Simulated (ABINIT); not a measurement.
# HPbNO4 (P1) in ABINIT: notebook

One crystal, HPbNO4, is run at these levels: LDA, PBE; tasks: relaxation of cell and atoms, single point.

All numbers are computed with ABINIT 10.8.3 (patched build); they aren't measurements. Logs are shortened: lines on timing, memory, paths and dates and some standing lists are left out, and cuts for length are marked. The log counts tension as positive stress, the text compression.

### 1 The crystal as given

The typed cell holds 7 atoms: a = 3.857 Å, b = 4.338 Å, c = 5.984 Å, α = 81.87°, β = 83.26°, γ = 87.68°.

The cell was built by a generator and needn't be a form met in nature.

### 2 Relaxation of cell and atoms, LDA

The input, run.abi:

```
# Pseudopotentials
pp_dirpath "./"
pseudos "H.GGA_PBE-dft.xml, Pb.GGA_PBE-dft.xml, N.GGA_PBE-dft.xml, O.GGA_PBE-dft.xml"

# Structure
acell 3.857243867 4.3378635907 5.9843746639 Angstrom
rprim
     0.9999549245     0.0004614694    -0.0094834554
     0.0400035631     0.9991923235    -0.0037967999
     0.1266682055     0.1401533238     0.9819939977
ntypat 4
znucl 1 82 7 8
natom 7
typat 1 2 3 4 4 4 4
xred
     0.6151100000     0.8955900000     0.1984400000
     0.6459700000     0.4465100000     0.9168500000
     0.7147400000     0.2381000000     0.5005800000
     0.1695800000     0.4700700000     0.7776800000
     0.6291900000     0.9704500000     0.4984500000
     0.5642400000     0.9258300000     0.0384900000
     0.7802200000     0.4225000000     0.3195100000
chkprim 0
chksymtnons 0
tolsym 1.0e-6

# Plane-wave basis
ecut 16.0
pawecutdg 32.0
pawovlp -1

# k points
kptopt 1
ngkpt 4 3 3
nshiftk 1
shiftk 0.0 0.0 0.0

# Exchange and correlation
ixc 7

# Bands and occupations
nband 27
occopt 3
tsmear 0.05 eV

# SCF cycle
nstep 100
tolvrs 1.0e-9

# Output
iomode 3
prtwf 0
prtden 0
prteig 0
prtebands 0
enunit 1

# Relaxation
ionmov 22
ntime 60
tolmxf 0.0005
optcell 2
dilatmx 1.08
ecutsm 0.5
```

Potentials or basis: unnamed-code PAW PBE default generated set, frozen core.

The run is started by

```console
> mpirun --bind-to none -np 4 abinit run.abi > log 2>&1
```

run.abo:

```text
[... set-up lines left out ...]
 ETOT  1  -135.90276048371    -1.359E+02 4.025E-01 2.495E+01
 ETOT  2  -136.39585059582    -4.931E-01 7.499E-02 1.569E+01
 ETOT  3  -136.36568333006     3.017E-02 2.144E-02 1.536E+00
 ETOT  4  -136.36696192423    -1.279E-03 1.484E-02 2.172E+00
 ETOT  5  -136.36307086076     3.891E-03 2.285E-02 8.358E-02
 ETOT  6  -136.36314767263    -7.681E-05 7.226E-03 2.110E-02
 ETOT  7  -136.36310577920     4.189E-05 1.637E-03 3.511E-03
 ETOT  8  -136.36310499037     7.888E-07 1.432E-03 8.505E-04
 ETOT  9  -136.36310508433    -9.395E-08 9.520E-04 3.759E-04
 ETOT 10  -136.36310488931     1.950E-07 6.641E-04 1.126E-04
 ETOT 11  -136.36310487649     1.281E-08 7.202E-04 2.640E-05
 ETOT 12  -136.36310489443    -1.794E-08 4.041E-04 2.873E-06
 ETOT 13  -136.36310490095    -6.516E-09 4.026E-04 4.986E-07
 ETOT 14  -136.36310490222    -1.272E-09 2.530E-04 8.652E-08
 ETOT 15  -136.36310490269    -4.748E-10 2.214E-04 1.816E-08
 ETOT 16  -136.36310490273    -3.672E-11 1.517E-04 2.427E-09
 ETOT 17  -136.36310490276    -2.558E-11 1.199E-04 6.319E-10

 At SCF step   17       nres2   =  6.32E-10 < tolvrs=  1.00E-09 =>converged.
[... 643 lines left out ...]
  1.53469952969616E-02  2.71184706845013E-03  3.81760691572423E-02
  1.84128009328945E-02  8.06497053219347E-02 -1.08643255290741E-01
 -1.15077895896770E-02 -3.19399772934504E-03  7.86960412049691E-02
 -2.04111538410212E-02 -8.73056474959994E-02  6.09697390368112E-02
 -5.98920302825645E-02 -2.79962392262555E-02 -3.70592275392557E-01
 -3.62840744166608E-03  2.81398872792121E-02  4.29449567734914E-02
 Scale of Primitive Cell (acell) [bohr]
  7.05134712761940E+00  7.82136853633783E+00  1.08335525443309E+01
 Real space primitive translations (rprimd) [bohr]
  7.05087641771386E+00 -2.05567208430334E-02 -7.88382999630863E-02
  2.90520418867740E-01  7.81589432524816E+00 -3.46347223156976E-02
  1.36135678936644E+00  1.50221798229369E+00  1.06421759784593E+01
 Unitary Cell Volume (ucvol) [Bohr^3]=  5.87714489962756E+02
 Angles (23,13,12)= [degrees]
  8.20167243760316E+01  8.34387417512881E+01  8.80356173084809E+01
 Lengths [Bohr]
  7.05134712761940E+00  7.82136853633783E+00  1.08335525443309E+01
 Stress tensor in cartesian coordinates (strten) [Ha/bohr^3]
 -9.20699692153956E-05  1.08758278321284E-05  2.59403735354359E-05
  1.08758278321284E-05 -8.46633393881101E-06 -1.43359002927012E-05
  2.59403735354359E-05 -1.43359002927012E-05  6.61570378175033E-05
 Total energy (etotal) [Ha]= -1.36368427067867E+02

 Difference of energy with previous step (new-old):
           Absolute (Ha)= 7.26696E-04
           Relative     = 5.32890E-06

--- Iteration: ( 6/60) Internal Cycle: (1/1)
--------------------------------------------------------------------------------

---SELF-CONSISTENT-FIELD CONVERGENCE--------------------------------------------

--- !BeginCycle
iteration_state: {dtset: 1, itime: 6, icycle: 1, }
solver: {iscf: 17, nstep: 100, nline: 4, wfoptalg: 10, }
tolerances: {tolvrs: 1.00E-09, }
...

     iter   Etot(hartree)      deltaE(h)  residm     nres2
 ETOT  1  -136.41271676046    -1.364E+02 1.075E-03 9.830E+00
 ETOT  2  -136.37552124294     3.720E-02 1.108E-03 3.004E+00
 ETOT  3  -136.37045431529     5.067E-03 8.829E-04 4.107E-01
 ETOT  4  -136.37011957684     3.347E-04 4.094E-04 1.450E-01
 ETOT  5  -136.37009134556     2.823E-05 1.268E-04 2.515E-02
 ETOT  6  -136.37010467854    -1.333E-05 2.333E-04 7.107E-03
 ETOT  7  -136.37011535084    -1.067E-05 7.965E-05 1.378E-03
 ETOT  8  -136.37012071249    -5.362E-06 1.279E-04 4.454E-04
 ETOT  9  -136.37012214826    -1.436E-06 7.107E-05 6.737E-05
 ETOT 10  -136.37012239666    -2.484E-07 8.618E-05 8.409E-06
 ETOT 11  -136.37012241800    -2.134E-08 5.318E-05 1.382E-06
 ETOT 12  -136.37012242070    -2.700E-09 5.071E-05 3.599E-07
 ETOT 13  -136.37012242030     4.056E-10 3.927E-05 6.385E-08
 ETOT 14  -136.37012242042    -1.203E-10 2.947E-05 9.048E-09
 ETOT 15  -136.37012242040     2.279E-11 2.885E-05 1.164E-09
 ETOT 16  -136.37012242040    -2.501E-12 1.693E-05 2.701E-10
[... 2297 lines left out ...]
  1.90497647173956E-04  4.94120172881705E-03 -1.04565510244517E-02
  1.91136447458435E-03 -7.00057605282053E-03  6.15921549187706E-02
  1.62293191370030E-03 -2.17430762628964E-03  1.30010655391316E-02
 -1.22560681351402E-02 -1.92253532912892E-02 -1.46164640014670E-02
  2.61836597687961E-02  3.78969587647721E-03  6.44194841702109E-02
  4.65347157770018E-04  2.33981135417399E-02 -4.05167795969465E-02
 Scale of Primitive Cell (acell) [bohr]
  7.18741351093262E+00  7.73178580594265E+00  1.06717397098245E+01
 Real space primitive translations (rprimd) [bohr]
  7.18665497494614E+00  1.02903893411166E-01  1.77210874249009E-02
  4.36553656576878E-01  7.71837043910782E+00  1.29191403011834E-01
  1.55975656308877E+00  1.72220137035819E+00  1.04157193864890E+01
 Unitary Cell Volume (ucvol) [Bohr^3]=  5.75506130091638E+02
 Angles (23,13,12)= [degrees]
  7.93003699948224E+01  8.13232798582304E+01  8.59406460056103E+01
 Lengths [Bohr]
  7.18741351093262E+00  7.73178580594265E+00  1.06717397098245E+01
 Stress tensor in cartesian coordinates (strten) [Ha/bohr^3]
 -3.11080337454805E-06 -1.43086412665049E-06 -1.18634384384596E-05
 -1.43086412665049E-06 -5.40947527081365E-07 -5.40031460789469E-06
 -1.18634384384596E-05 -5.40031460789469E-06 -1.60886924658443E-05
 Total energy (etotal) [Ha]= -1.36372389802273E+02

 Difference of energy with previous step (new-old):
           Absolute (Ha)= 2.91211E-05
           Relative     = 2.13541E-07

--- Iteration: (23/60) Internal Cycle: (1/1)
--------------------------------------------------------------------------------

---SELF-CONSISTENT-FIELD CONVERGENCE--------------------------------------------

--- !BeginCycle
iteration_state: {dtset: 1, itime: 23, icycle: 1, }
solver: {iscf: 17, nstep: 100, nline: 4, wfoptalg: 10, }
tolerances: {tolvrs: 1.00E-09, }
...

     iter   Etot(hartree)      deltaE(h)  residm     nres2
 ETOT  1  -136.37427883241    -1.364E+02 1.446E-04 6.984E-01
 ETOT  2  -136.37261204660     1.667E-03 1.423E-05 6.908E-02
 ETOT  3  -136.37257054389     4.150E-05 5.357E-05 6.706E-02
 ETOT  4  -136.37246350879     1.070E-04 1.735E-05 1.417E-03
 ETOT  5  -136.37247077369    -7.265E-06 7.318E-06 3.724E-04
 ETOT  6  -136.37247041237     3.613E-07 7.911E-06 7.750E-05
 ETOT  7  -136.37247042650    -1.412E-08 4.574E-06 4.705E-05
 ETOT  8  -136.37247039031     3.619E-08 6.481E-06 2.748E-06
 ETOT  9  -136.37247039665    -6.345E-09 3.422E-06 5.534E-07
 ETOT 10  -136.37247039784    -1.188E-09 5.219E-06 1.079E-07
 ETOT 11  -136.37247039798    -1.434E-10 2.644E-06 2.112E-08
 ETOT 12  -136.37247039798     4.121E-12 4.233E-06 6.634E-09
 ETOT 13  -136.37247039798     3.354E-12 2.117E-06 1.184E-09
 ETOT 14  -136.37247039798    -1.222E-12 3.450E-06 2.755E-10
[... 2422 lines left out ...]
 -1.06982290498105E-03 -2.81665528051331E-03  2.11882279440137E-02
  1.65720018553694E-02  5.43295572380933E-02 -5.56684937999467E-02
  2.02886960488509E-03  2.66686418448109E-03  2.32922909608606E-03
 -1.59821622853300E-02 -3.06262963274451E-02 -3.32991425167927E-03
 -3.07043438179581E-02 -5.48117689829484E-03 -8.04226185694761E-02
 -2.44129145635179E-03 -1.72409416736430E-02  5.68585208733750E-02
 Scale of Primitive Cell (acell) [bohr]
  7.09882993172560E+00  7.70338683892005E+00  1.06260441791911E+01
 Real space primitive translations (rprimd) [bohr]
  7.08826534031673E+00  2.84651142954699E-01  2.62401584679578E-01
  6.34961322101660E-01  7.67665327060490E+00  8.93726602077036E-02
  1.95174838174211E+00  1.67874345437339E+00  1.03094768813401E+01
 Unitary Cell Volume (ucvol) [Bohr^3]=  5.54452457316577E+02
 Angles (23,13,12)= [degrees]
  7.94069910213429E+01  7.69618199295468E+01  8.29525321741249E+01
 Lengths [Bohr]
  7.09882993172560E+00  7.70338683892005E+00  1.06260441791911E+01
 Stress tensor in cartesian coordinates (strten) [Ha/bohr^3]
  1.93221723548270E-05  4.86636202712832E-06  2.03897651448258E-05
  4.86636202712832E-06  2.06052682321049E-05  1.16687377480065E-05
  2.03897651448258E-05  1.16687377480065E-05 -8.33184410239420E-06
 Total energy (etotal) [Ha]= -1.36372948533355E+02

 Difference of energy with previous step (new-old):
           Absolute (Ha)= 1.34383E-04
           Relative     = 9.85407E-07

--- Iteration: (41/60) Internal Cycle: (1/1)
--------------------------------------------------------------------------------

---SELF-CONSISTENT-FIELD CONVERGENCE--------------------------------------------

--- !BeginCycle
iteration_state: {dtset: 1, itime: 41, icycle: 1, }
solver: {iscf: 17, nstep: 100, nline: 4, wfoptalg: 10, }
tolerances: {tolvrs: 1.00E-09, }
...

     iter   Etot(hartree)      deltaE(h)  residm     nres2
 ETOT  1  -136.39098301778    -1.364E+02 2.095E-01 6.300E+00
 ETOT  2  -136.37417475968     1.681E-02 2.076E-03 4.581E-01
 ETOT  3  -136.37371669806     4.581E-04 4.256E-04 3.886E-01
 ETOT  4  -136.37309412242     6.226E-04 1.061E-04 1.287E-02
 ETOT  5  -136.37313321145    -3.909E-05 5.447E-06 5.577E-03
 ETOT  6  -136.37312516604     8.045E-06 4.173E-06 1.366E-03
 ETOT  7  -136.37312382810     1.338E-06 1.977E-06 1.735E-04
 ETOT  8  -136.37312390704    -7.895E-08 1.430E-06 4.070E-05
 ETOT  9  -136.37312388719     1.985E-08 9.023E-07 3.221E-06
 ETOT 10  -136.37312389241    -5.213E-09 5.885E-07 1.117E-06
 ETOT 11  -136.37312389341    -1.004E-09 4.383E-07 1.988E-07
 ETOT 12  -136.37312389362    -2.095E-10 2.724E-07 4.108E-08
 ETOT 13  -136.37312389363    -1.432E-11 2.143E-07 6.196E-09
 ETOT 14  -136.37312389365    -1.381E-11 1.323E-07 9.738E-10
[... 1174 lines left out ...]
 -1.12165564675711E-04 -2.53892523666935E-03  5.42088481446323E-04
  8.44052735612478E-04  1.12085884201182E-02 -1.41744296805604E-02
 -6.41725315539128E-04  2.50465152739941E-04 -5.68660470599799E-03
 -1.23991149486833E-03 -4.42627439086387E-03  5.09015208496831E-03
  1.42517088725735E-02  3.27986149996508E-03  3.65552540886214E-02
 -1.79283938960674E-03 -3.97080977550969E-03  1.01501070196487E-02
 Scale of Primitive Cell (acell) [bohr]
  7.09148915043704E+00  7.67846060524955E+00  1.06226561409644E+01
 Real space primitive translations (rprimd) [bohr]
  7.08279256995013E+00  2.76709723297187E-01  2.16100696107692E-01
  6.26075249168035E-01  7.65227528702454E+00  9.73138240026113E-02
  1.87848297607819E+00  1.68620592208857E+00  1.03183736502448E+01
 Unitary Cell Volume (ucvol) [Bohr^3]=  5.53473024218085E+02
 Angles (23,13,12)= [degrees]
  7.93432568266449E+01  7.77360967051412E+01  8.30669380358285E+01
 Lengths [Bohr]
  7.09148915043704E+00  7.67846060524955E+00  1.06226561409644E+01
 Stress tensor in cartesian coordinates (strten) [Ha/bohr^3]
 -3.89258066673184E-06 -3.36845718716588E-06 -2.11363030936508E-06
 -3.36845718716588E-06  4.53694793517076E-07  2.55674531169311E-06
 -2.11363030936508E-06  2.55674531169311E-06 -1.87355247320033E-05
 Total energy (etotal) [Ha]= -1.36373193862243E+02

 Difference of energy with previous step (new-old):
           Absolute (Ha)= 8.04932E-06
           Relative     = 5.90242E-08

--- Iteration: (50/60) Internal Cycle: (1/1)
--------------------------------------------------------------------------------

---SELF-CONSISTENT-FIELD CONVERGENCE--------------------------------------------

--- !BeginCycle
iteration_state: {dtset: 1, itime: 50, icycle: 1, }
solver: {iscf: 17, nstep: 100, nline: 4, wfoptalg: 10, }
tolerances: {tolvrs: 1.00E-09, }
...

     iter   Etot(hartree)      deltaE(h)  residm     nres2
 ETOT  1  -136.37349759185    -1.364E+02 1.803E-05 1.058E-01
 ETOT  2  -136.37322276025     2.748E-04 1.606E-06 6.846E-03
 ETOT  3  -136.37321328121     9.479E-06 1.234E-06 2.043E-03
 ETOT  4  -136.37321063122     2.650E-06 8.106E-07 4.326E-04
 ETOT  5  -136.37321028026     3.510E-07 2.288E-07 5.598E-05
 ETOT  6  -136.37321026295     1.732E-08 1.467E-07 1.286E-05
 ETOT  7  -136.37321025517     7.772E-09 5.144E-08 4.515E-06
 ETOT  8  -136.37321025472     4.526E-10 4.844E-08 1.174E-06
 ETOT  9  -136.37321025363     1.089E-09 2.139E-08 1.749E-07
 ETOT 10  -136.37321025361     1.822E-11 1.847E-08 3.004E-08
 ETOT 11  -136.37321025362    -6.338E-12 9.544E-09 2.924E-09
 ETOT 12  -136.37321025362    -1.194E-12 6.619E-09 3.621E-10
[... 955 lines left out ...]
--- !ResultsGS
iteration_state: {dtset: 1, itime: 57, icycle: 1, }
comment   : Summary of ground state results
lattice_vectors:
- [  7.0808903,   0.2935485,   0.2012836, ]
- [  0.6449373,   7.6451813,   0.0929560, ]
- [  1.8593333,   1.6830449,  10.3327521, ]
lattice_lengths: [   7.08983,    7.67290,   10.63276, ]
lattice_angles: [ 79.386,  77.948,  82.788, ] # degrees, (23, 13, 12)
lattice_volume:   5.5370432E+02
convergence: {deltae: -5.173E-12, res2:  1.767E-10, residm:  8.357E-09, diffor: null, }
etotal    :  -1.36373239E+02
entropy   :   0.00000000E+00
fermie    :   6.94644868E-02
cartesian_stress_tensor: # hartree/bohr^3
- [ -2.42029869E-06,   8.69167745E-07,   2.35659903E-07, ]
- [  8.6916774
```

It took 24 min on 4 MPI ranks of Intel Xeon Platinum 8375C at 2.90GHz (Ice Lake), shared host; peak memory 0.56 GiB.

What came out:

| Item | Value |
| --- | --- |
| Free energy | -3710.9051 eV |
| Relaxed volume | 11.73 Å³/atom |
| Relaxed cell | a = 3.753 Å, b = 4.060 Å, c = 5.629 Å, α = 79.41°, β = 78.03°, γ = 82.67° |
| Space group after relaxing (to 0.05 Å) | P1 (No. 1) |
| Energy gained by relaxing | 39.4 meV/atom |
| Ionic steps | 60 |
| Pressure after relaxing | 0.0 GPa |
| Largest force after relaxing | 0.021 eV/Å |
| Band gap on the k mesh | 0.94 eV, indirect (least direct gap 0.98 eV) |

Forces on the atoms (eV/Å):
```
H    0.001  0.002  0.001
Pb  -0.002  0.000 -0.008
N   -0.004  0.002  0.002
O    0.008  0.019  0.000
O   -0.010  0.007  0.009
O    0.001 -0.015 -0.005
O    0.004 -0.014  0.001
```

Step by step:
| step | energy change (eV) | largest force (eV/Å) | pressure (GPa) | volume (Å³) |
| --- | --- | --- | --- | --- |
| 1 | 0.0000 | 0.9240 | -6.36 | 98.41 |
| 3 | -0.1043 | 1.1233 | -2.32 | 94.91 |
| 5 | -0.1448 | 1.7762 | 0.34 | 87.09 |
| 7 | -0.1958 | 0.3843 | 0.24 | 89.20 |
| 9 | -0.2095 | 0.2977 | -0.28 | 88.38 |
| 11 | -0.2215 | 0.5742 | -0.02 | 86.47 |
| 13 | -0.2279 | 0.1258 | 0.49 | 86.85 |
| 15 | -0.2356 | 0.4520 | 0.45 | 87.04 |
| 17 | -0.2457 | 0.3363 | -0.08 | 86.53 |
| 19 | -0.2492 | 0.1220 | -0.31 | 86.20 |
| 21 | -0.2534 | 0.1740 | 0.11 | 85.57 |
| 23 | -0.2548 | 0.1002 | 0.15 | 85.55 |
| 25 | -0.2558 | 0.2123 | -0.43 | 85.53 |
| 27 | -0.2579 | 0.0754 | -0.13 | 85.54 |
| 29 | -0.2601 | 0.3320 | 0.04 | 85.08 |
| 31 | -0.2627 | 0.1112 | -0.29 | 84.81 |
| 33 | -0.2643 | 0.1056 | -0.03 | 84.33 |
| 35 | -0.2655 | 0.0900 | 0.08 | 83.90 |
| 37 | -0.2686 | 0.1261 | 0.08 | 82.82 |
| 39 | -0.2715 | 0.1037 | -0.06 | 82.60 |
| 41 | -0.2726 | 0.1244 | -0.10 | 82.75 |
| 43 | -0.2733 | 0.0707 | -0.20 | 82.53 |
| 45 | -0.2736 | 0.0617 | -0.05 | 82.47 |
| 47 | -0.2743 | 0.0769 | -0.13 | 82.36 |
| 49 | -0.2745 | 0.1901 | 0.22 | 82.02 |
| 51 | -0.2750 | 0.0361 | -0.02 | 82.14 |
| 53 | -0.2754 | 0.0977 | 0.25 | 82.01 |
| 55 | -0.2756 | 0.0406 | 0.09 | 82.02 |
| 57 | -0.2758 | 0.0529 | -0.03 | 82.05 |
| 59 | -0.2759 | 0.0286 | -0.08 | 82.11 |
| 60 | -0.2760 | 0.0209 | -0.05 | 82.11 |

Final structure:
```
H Pb N O
1.0
     3.74814    0.15915    0.10348
     0.34562    4.04463    0.04809
     0.98037    0.88985    5.47119
H Pb N O
1 1 1 4
Cartesian
  2.7144 3.9045 1.3378
  3.4086 2.7789 5.0273
  3.3897 1.4312 2.8257
  1.5480 2.7888 4.1723
  3.2430 4.3582 2.8804
  2.2916 3.9309 0.4254
  3.5397 2.0262 1.7488
```

Levels at points of the mesh, in eV from the valence-band top:
```csv
k point,band 18,band 19,band 20,band 21,band 22,band 23,band 24,band 25,band 26,band 27
"(0.00, 0.00, 0.00)",-2.29,-1.71,-1.19,-0.86,-0.32,1.54,2.77,5.98,7.69,8.99
"(0.50, 0.00, 0.00)",-2.00,-1.65,-1.17,-0.73,0.00,1.76,3.21,7.07,8.08,8.77
```

Caveat: the k mesh is coarse (spacing up to 0.49 Å⁻¹), so the values aren't converged; the atomic spheres overlap; the volume moved by over 15 %; the PAW data sets were made with another functional, which shifts forces and pressure a little; spin-orbit coupling is left out, which as a rule narrows the gap of such compounds by several tenths of an eV; an odd mesh through Γ misses points on the zone boundary, where band edges often lie. As with any semilocal functional, this LDA gap is likely too small.

### 3 Single point, PBE

Changes to run.abi since step 2:

```diff
@@ -29,2 +29,3 @@
 pawecutdg 32.0
+pawxcdev 0
 pawovlp -1
@@ -33,3 +34,3 @@
 kptopt 1
-ngkpt 4 3 3
+ngkpt 4 4 3
 nshiftk 1
@@ -38,3 +39,3 @@
 # Exchange and correlation
-ixc 7
+ixc 11
 
@@ -56,9 +57 @@
 enunit 1
-
-# Relaxation
-ionmov 22
-ntime 60
-tolmxf 0.0005
-optcell 2
-dilatmx 1.08
-ecutsm 0.5
```

Potentials or basis: unnamed-code PAW PBE default generated set, frozen core.

The run is started by

```console
> mpirun --bind-to none -np 4 abinit run.abi > log 2>&1
```

Wall time 86 s (4 MPI ranks of Intel Xeon Platinum 8259CL at 2.50GHz (Skylake/Cascade Lake), shared host); peak memory 0.88 GiB.

It converged, with:

```
Free energy            : -3706.8006 eV
Pressure               : -0.4 GPa
Largest force          : 0.039 eV/Å
Band gap on the k mesh : 0.55 eV, indirect (least direct gap 0.93 eV)
```

Forces on the atoms (eV/Å):
```
H   -0.003  0.000 -0.010
Pb  -0.003  0.004 -0.005
N   -0.001 -0.029 -0.026
O    0.002  0.008  0.020
O    0.001  0.011  0.005
O    0.004  0.000  0.012
O    0.000  0.006  0.004
```

Stress tensor (GPa, compression positive):
```
-0.43  0.00 -0.03
 0.00 -0.31  0.00
-0.03  0.00 -0.31
```

Levels at points of the mesh, in eV from the valence-band top:
```
           k point  band 20  band 21  band 22  band 23  band 24  band 25
(0.00, 0.00, 0.00)    -1.12    -0.94    -0.62     1.21     2.94     5.25
(0.50, 0.00, 0.00)    -1.20    -0.80    -0.01     1.43     2.99     6.61
(0.00, 0.50, 0.00)    -1.16    -0.86    -0.42     1.57     2.97     5.72
(0.50, 0.50, 0.00)    -1.45    -0.69    -0.04     2.77     3.14     6.16
```

Caveat: the atomic spheres overlap; spin-orbit coupling is left out, which as a rule narrows the gap of such compounds by several tenths of an eV; an odd mesh through Γ misses points on the zone boundary, where band edges often lie.

(Part 1 of 2 ends here.)
